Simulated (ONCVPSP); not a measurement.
# Pseudopotential generation for Ge: ONCV, PBE

Do these settings give a usable potential? It is generated, then checked for transferability, scattering, ghosts and hardness.

Program: ONCVPSP 4.0.1. Reference atom: PBE, scalar-relativistic, spherical and spin-unpolarised. All values are calculated.

## (1) The design

The settings as typed:

- element: germanium (Ge, Z = 32)
- type: optimised norm-conserving Vanderbilt (ONCV)
- frozen core: [Ar]
- valence charge: 14
- reference configuration: 3d10 4s2 4p2
- partial waves: 4s: rc 1.60 bohr, ncon 3, nbas 7, qcut 4 1/bohr, 2 projectors, debl 3.4 Ha; 4p: rc 1.85 bohr, ncon 4, nbas 7, qcut 4.4 1/bohr, 2 projectors, debl 2.4 Ha; 3d: rc 0.60 bohr, ncon 4, nbas 8, qcut 13.4 1/bohr, 2 projectors, debl 3.4 Ha
- local potential: polynomial inside 0.55 bohr (lpopt 1, dvloc0 1 Ha)
- core correction: Teter function, fcfact 3.75, rcfact 1.15

The nodes and maxima of the atom's own shells, from an earlier all-electron run, set the scale for the radii.

All-electron outer shells of the reference configuration (PBE, scalar-relativistic, ld1.x):

| shell | level (eV) | outermost node (bohr) | outermost maximum (bohr) |
| --- | --- | --- | --- |
| 3s | -168.49 | 0.26 | 0.54 |
| 3p | -115.62 | 0.23 | 0.54 |
| 3d | -29.31 | – | 0.50 |
| 4s | -11.73 | 0.77 | 1.75 |
| 4p | -3.90 | 0.82 | 2.22 |

## (2) Generating the potential

File Ge.dat:

```
# ATOM AND REFERENCE CONFIGURATION
# atsym  z   nc   nv     iexc    psfile
  Ge 32.00    5    3        4      upf
#
#   n    l    f
    1    0    2.00
    2    0    2.00
    2    1    6.00
    3    0    2.00
    3    1    6.00
    3    2   10.00
    4    0    2.00
    4    1    2.00
#
# PSEUDOPOTENTIAL AND OPTIMIZATION
# lmax
    2
#
#   l,   rc,      ep,       ncon, nbas, qcut
    0    1.60    0.00    3    7    4.00
    1    1.85    0.00    4    7    4.40
    2    0.60    0.00    4    8   13.40
#
# LOCAL POTENTIAL
# lloc, lpopt,  rc(5),   dvloc0
    4    1    0.55    1.00
#
# VANDERBILT-KLEINMAN-BYLANDER PROJECTORs
# l, nproj, debl
    0    2    3.40
    1    2    2.40
    2    2    3.40
#
# MODEL CORE CHARGE
# icmod, fcfact, rcfact
    3    3.75    1.15
#
# LOG DERIVATIVE ANALYSIS
# epsh1, epsh2, depsh
   -3.00    5.00    0.02
#
# OUTPUT GRID
# rlmax, drl
    6.00    0.01
#
# TEST CONFIGURATIONS
# ncnf
    4
# nvcnf
#   n    l    f
    3
    3    2   10.00
    4    0    2.00
    4    1    1.00
#
    3
    3    2   10.00
    4    0    2.00
    4    1    0.00
#
    3
    3    2   10.00
    4    0    1.00
    4    1    0.00
#
    3
    3    2    9.00
    4    0    2.00
    4    1    3.00
#
```

Command:

```
$ oncvpsp.x < Ge.dat > Ge.out
```

The output, Ge.out (without the consistency checks and plot data):

```text
ONCVPSP  (Optimized Norm-Conservinng Vanderbilt PSeudopotential)
scalar-relativistic version 4.0.1

#   n    l    f        energy (Ha)
    1    0    2.00    -4.0281571E+02
    2    0    2.00    -5.0412488E+01
    2    1    6.00    -4.4051811E+01
    3    0    2.00    -6.1919266E+00
    3    1    6.00    -4.2489733E+00
    3    2   10.00    -1.0771536E+00
    4    0    2.00    -4.3112376E-01
    4    1    2.00    -1.4315416E-01

Reference configufation results
  iterations    25
  all-electron total energy (Ha)   -2.09883316D+03

Begin loop to  construct optimized pseudo wave functions
and semi-local pseudopoentials for all angular momenta

   Wellstate for l =  0  n =  6
     eigenvalue =   2.9689
     asymptotic potential =   3.4689
     half-point radius =  3.2065

Calculating optimized projector #   1

 for l=   0

    Fraction of norm inside rc  0.277355
    Optimizing pswf for qcut=   3.99 a_B^-1,  ecut=   7.98 Ha
    Residual kinetic energy error=  1.21D-03 Ha

    Energy error per electron        Cutoff
         Ha          eV             Ha
         0.01000     0.27211        5.47
         0.00100     0.02721        8.51
         0.00010     0.00272       42.48
         0.00001     0.00027       69.92

Calculating optimized projector #   2

 for l=   0

    Fraction of norm inside rc  0.100474
    Optimizing pswf for qcut=   3.99 a_B^-1,  ecut=   7.98 Ha
    Residual kinetic energy error=  2.05D-02 Ha

    Energy error per electron        Cutoff
         Ha          eV             Ha
         0.01000     0.27211        8.81
         0.00100     0.02721       17.81
         0.00010     0.00272       48.65
         0.00001     0.00027       86.42

   Wellstate for l =  1  n =  6
     eigenvalue =   2.2568
     asymptotic potential =   2.7568
     half-point radius =  3.9310

Calculating optimized projector #   1

 for l=   1

    Fraction of norm inside rc  0.195399
    Optimizing pswf for qcut=   4.41 a_B^-1,  ecut=   9.72 Ha
    Residual kinetic energy error=  1.42D-04 Ha

    Energy error per electron        Cutoff
         Ha          eV             Ha
         0.01000     0.27211        1.88
         0.00100     0.02721        6.82
         0.00010     0.00272       10.40
         0.00001     0.00027       32.04

Calculating optimized projector #   2

 for l=   1

    Fraction of norm inside rc  0.123435
    Optimizing pswf for qcut=   4.41 a_B^-1,  ecut=   9.72 Ha
    Residual kinetic energy error=  1.53D-03 Ha

    Energy error per electron        Cutoff
         Ha          eV             Ha
         0.01000     0.27211        6.93
         0.00100     0.02721       11.45
         0.00010     0.00272       52.77
         0.00001     0.00027       62.90

   Wellstate for l =  2  n =  4
     eigenvalue =   2.3228
     asymptotic potential =   2.8228
     half-point radius =  1.6584

Calculating optimized projector #   1

 for l=   2

    Fraction of norm inside rc  0.438267
    Optimizing pswf for qcut=  13.37 a_B^-1,  ecut=  89.38 Ha
    Residual kinetic energy error=  2.79D-01 Ha

    Energy error per electron        Cutoff
         Ha          eV             Ha
         0.01000     0.27211      578.60
         0.00100     0.02721      677.27
         0.00010     0.00272      898.07

Calculating optimized projector #   2

 for l=   2

    Fraction of norm inside rc  0.083206
    Optimizing pswf for qcut=  13.37 a_B^-1,  ecut=  89.38 Ha
    Residual kinetic energy error=  8.69D-02 Ha

    Energy error per electron        Cutoff
         Ha          eV             Ha
         0.01000     0.27211      173.46
         0.00100     0.02721      769.70
         0.00010     0.00272      892.71
         0.00001     0.00027     1281.04

Construct Vanderbilt / Kleinmman-Bylander projectors

B matrix Hermiticity error, ll=   0
   1   2   -2.2050E-04

  Orthonormal projector coefficients  1.5609E+01  1.2784E+00

B matrix Hermiticity error, ll=   1
   1   2   -1.0310E-04

  Orthonormal projector coefficients  9.0788E+00  6.6671E-01

B matrix Hermiticity error, ll=   2
   1   2    7.6378E-04

  Orthonormal projector coefficients -2.6671E+02 -1.9995E+01

Model core correction analysis
  based on d2Exc/dn_idn_j

d2excae - all-electron derivatives

   -3.327379D-02   -5.844769D-03   -2.590945D-03
   -5.844301D-03   -3.187473D-02   -2.444178D-02
   -2.590760D-03   -2.444037D-02   -2.623767D-02

d2excps - pseudofunction derivatives with no core correction

   -5.396284D-02   -6.279232D-03   -2.563403D-03
   -6.278564D-03   -3.300185D-02   -2.496100D-02
   -2.563212D-03   -2.496009D-02   -2.646083D-02

rms 2nd derivative error    6.914362E-03

rmatch, rhocmatch    0.7372   19.0825

Teter function model core charge with specified parameters

d2excps - pseudofunction derivatives with core correction

   -4.488000D-02   -6.158034D-03   -2.525383D-03
   -6.157372D-03   -3.291658D-02   -2.492872D-02
   -2.525187D-03   -2.492780D-02   -2.644852D-02

rms 2nd derivative error    3.894632E-03

Pseudoatom total energy  -93.656945

Diagnostic tests using Vanderbilt-Kleinman-Bylander pseudopotentials
  1 or more projectors used as specified by nproj input data

   l    rcore       rmatch      e in        delta e   norm test  slope test

   0   1.6044450   1.6531594  -0.4311238   0.0000280   1.0000555   0.9994194
   0   1.6044450   1.6531594   2.9688762   0.0000148   1.0003790   1.0003790

   1   1.8521509   1.9083862  -0.1431542  -0.0000004   0.9999424   0.9999581
   1   1.8521509   1.9083862   2.2568458   0.0000016   1.0001623   1.0001623

   2   0.6015282   0.6197919  -1.0771536   0.0001344   1.0002530   1.0001902
   2   0.6015282   0.6197919   2.3228464   0.0000041   1.0006862   1.0006862

 Testing for bound ghosts
   n   l    E NL Schr. Eq   E Basis Diag.   E Cutoff

       0                      -10.241171     72.33  WARNING - GHOST(-)
   1   0       -0.431096       -0.420242     72.33

   2   1       -0.143155       -0.121157     64.18

   3   2       -1.077019       -0.979134    949.66

 Testing for highly-localized positive-energy ghosts
       l    <radius>/rc     E Basis Diag.   E Cutoff

       1        0.238260        0.010367     64.18  WARNING - GHOST(+)

       2        0.279454      423.573413    949.66  WARNING - GHOST(+)

Test configuration 0

   n   l     f        eae           eps        diff
   1   0  2.0000 -402.81570560
   2   0  2.0000  -50.41248757
   2   1  6.0000  -44.05181077
   3   0  2.0000   -6.19192659
   3   1  6.0000   -4.24897334
   3   2 10.0000   -1.07715362   -1.07701922    1.34D-04
   4   0  2.0000   -0.43112376   -0.43109572    2.80D-05
   4   1  2.0000   -0.14315416   -0.14315453   -3.64D-07

    Total energies and differences
      AE_ref= -2.09883316D+03  AE_tst= -2.09883316D+03  dif=  0.00D+00
      PS_ref= -9.36569445D+01  PS_tst= -9.36569445D+01  dif= -1.71D-13
      PSP excitation error=  1.71D-13

Test configuration 1

psatom: WARNING lschvkbb convergence error n,l,iter=   2   1  43
ea(ii),et,emin,emax -3.502898E-01 -3.565826E-01 -3.565826E-01 -3.565826E-01
run_config: WARNING for fully non-local PS atom, stg. 1
 WARNING no output for configuration 2

Test configuration 2

psatom: WARNING lschvkbb convergence error n,l,iter=   2   1  23
ea(ii),et,emin,emax -3.457190E-01 -3.585780E-01 -3.585780E-01 -3.585780E-01
run_config: WARNING for fully non-local PS atom, stg. 1
 WARNING no output for configuration 3

Test configuration 3

psatom: WARNING lschvkbb convergence error n,l,iter=   2   1  15
ea(ii),et,emin,emax -3.255869E-01 -3.461406E-01 -3.461406E-01 -3.461406E-01
run_config: WARNING for fully non-local PS atom, stg. 1
 WARNING no output for configuration 4

Test configuration 4

psatom: WARNING lschvkbb convergence error n,l,iter=   3   2  26
ea(ii),et,emin,emax -1.135813E+00 -1.249395E+00 -1.249395E+00 -1.249395E+00
run_config: WARNING for fully non-local PS atom, stg. 1
 WARNING no output for configuration 5
```

Wall time 3.1 s (1 thread, shared host).

Partial waves on a coarse radial grid (AE all-electron, PS pseudo):

```
r (bohr)   3d AE   3d PS    4p AE   4p PS
   0.093  0.1426  0.0366   0.1438  0.0028
   0.185  0.5106  0.2959   0.0708  0.0108
   0.278  0.8509  0.7217  -0.0937  0.0231
   0.370  1.0588  1.1376  -0.2083  0.0391
   0.463  1.1448  1.2364  -0.2467  0.0591
   0.555  1.1423  1.1449  -0.2231  0.0831
   0.648  1.0874  1.0872  -0.1604  0.1118
   0.740  1.0066  1.0063  -0.0783  0.1445
   0.833  0.9141  0.9139   0.0120  0.1816
   0.925  0.8212  0.8210   0.1008  0.2218
   1.018  0.7308  0.7307   0.1855  0.2655
   1.110  0.6476  0.6475   0.2620  0.3109
   1.203  0.5709  0.5708   0.3308  0.3577
   1.295  0.5025  0.5024   0.3903  0.4035
   1.388  0.4408  0.4408   0.4420  0.4475
   1.480  0.3868  0.3867   0.4853  0.4872
   1.573  0.3385  0.3385   0.5217  0.5221
   1.665  0.2965  0.2964   0.5510  0.5511
   1.758  0.2592  0.2591   0.5745  0.5746
   1.850  0.2268  0.2268   0.5924  0.5924
   1.943  0.1981  0.1980   0.6054  0.6055
   2.035  0.1732  0.1732   0.6140  0.6140
   2.128  0.1512  0.1512   0.6188  0.6188
   2.220  0.1321  0.1321   0.6201  0.6202
   2.313  0.1153  0.1152   0.6185  0.6186
   2.405  0.1007  0.1007   0.6144  0.6144
```

Densities times 4π (e/bohr³); a dash where the program caps the true core:

```
r (bohr)  pseudo valence  true core  model core
   0.093           1.584          –       68.88
   0.278           67.42      228.8       50.75
   0.463           71.45      67.68       27.05
   0.648           28.39      31.43       9.963
   0.833           12.41      10.65       2.295
   1.018           5.665      3.205      0.2571
   1.203           2.881     0.9269    0.004213
   1.388           1.699     0.2654    0.001457
   1.573            1.13    0.07624   0.0003391
   1.758          0.8029    0.02202   2.938e-05
   1.943          0.5897   0.006427   4.448e-05
   2.128          0.4393   0.001895    6.24e-08
   2.313          0.3288  0.0005629   6.957e-06
```

## (3) The configuration tests of the same run

4 tests gave no usable energy difference (3d10 4s2 4p1; 3d10 4s2 4p0; 3d10 4s1 4p0; 3d9 4s2 4p3).

## (4) Scattering by logarithmic derivatives

Taken from the files of the generation run. The phase is arctan(r·R′/R) of the radial function R, unwrapped, with energies in Ha. A pole is an energy at which the radial function vanishes at the test radius. The pseudo phase is shifted by a multiple of π to meet the all-electron one at the reference energy. Levels narrower than the energy grid can be missing from the poles. The last column is the largest difference on the grid between −0.5 and +0.5 Ha.

```tsv
channel	radius (bohr)	reference (Ha)	poles AE	poles PS	window around the reference with phases within 0.05 rad (Ha)	largest difference near zero (rad)
s	1.62	-0.43	2.91	2.91	the whole range	0.000
p	1.87	-0.14	2.28	2.28	below 4.9	0.002
d	0.61	-1.08	none	none	the whole range	0.000
```

Phases (rad) along the scan:

```
E (Ha)    p AE    p PS    s AE    s PS
 -2.98   1.265   1.257   1.134   1.128
 -2.54   1.222   1.216   1.055   1.050
 -2.10   1.161   1.156   0.935   0.931
 -1.66   1.068   1.063   0.734   0.731
 -1.22   0.905   0.900   0.374   0.372
 -0.78   0.569   0.565  -0.191  -0.191
 -0.34  -0.121  -0.122  -0.725  -0.725
  0.10  -0.826  -0.823  -1.048  -1.048
  0.54  -1.175  -1.174  -1.230  -1.230
  0.98  -1.347  -1.346  -1.342  -1.343
  1.42  -1.448  -1.448  -1.419  -1.419
  1.86  -1.518  -1.518  -1.475  -1.475
  2.30  -1.573  -1.573  -1.520  -1.520
  2.74  -1.622  -1.622  -1.558  -1.558
  3.18  -1.672  -1.672  -1.591  -1.591
  3.62  -1.730  -1.731  -1.623  -1.624
  4.06  -1.810  -1.813  -1.656  -1.657
  4.50  -1.940  -1.954  -1.691  -1.695
  4.94  -2.219  -2.285  -1.732  -1.741
```

## (5) Convergence and ghost test

Read off the output, the cutoffs (Ha) at which the residual kinetic energy of the hardest occupied pseudo-wave falls to 1 and 0.1 mHa per electron: 677 Ha and 898 Ha.

The program's own ghost test: GHOST(-) flagged for s at -278.7 eV; GHOST(+) flagged for p at 0.28 eV, d at 11526.0 eV.

Cutoff (Ha) at which the first wave of each channel reaches a given error (Ha per electron):

```
  error     s     p       d
1.0e-02   5.5   1.9   578.6
3.2e-03   6.8   3.1   635.2
1.0e-03   8.5   6.8   677.3
3.2e-04  16.5   8.6   785.0
1.0e-04  42.5  10.4   898.1
3.2e-05  51.3  18.0  1115.5
```

## (6) Summary of results

| quantity | value |
| --- | --- |
| cutoffs for 1 and 0.1 mHa per electron, occupied waves | 677 Ha and 898 Ha |
| bound ghosts | s at -278.68 eV |
| GHOST(+) flags | p at 0 eV, d at 11526 eV |
| configuration tests | no usable energy difference |
| largest phase difference near zero energy, channels read | 0.002 rad |
| rms error of d²Exc/dn², without and with the model core | 6.91 and 3.89 mHa |

In words: It has a bound ghost (s), a state that the atom doesn't have, and that rules the file out. Of the tests 4 gave no usable energy difference, which is a warning in itself. By its cutoff, 677 Ha for the looser tolerance, it is very hard. At the looser tolerance the 3d wave is the slowest; 4s needs 9 Ha. Near zero energy the phases of the channels with partial waves agree within 0.002 rad. The program also flags highly localised states, GHOST(+) (p, d). These are tests on the free atom; a crystal test is still owed.
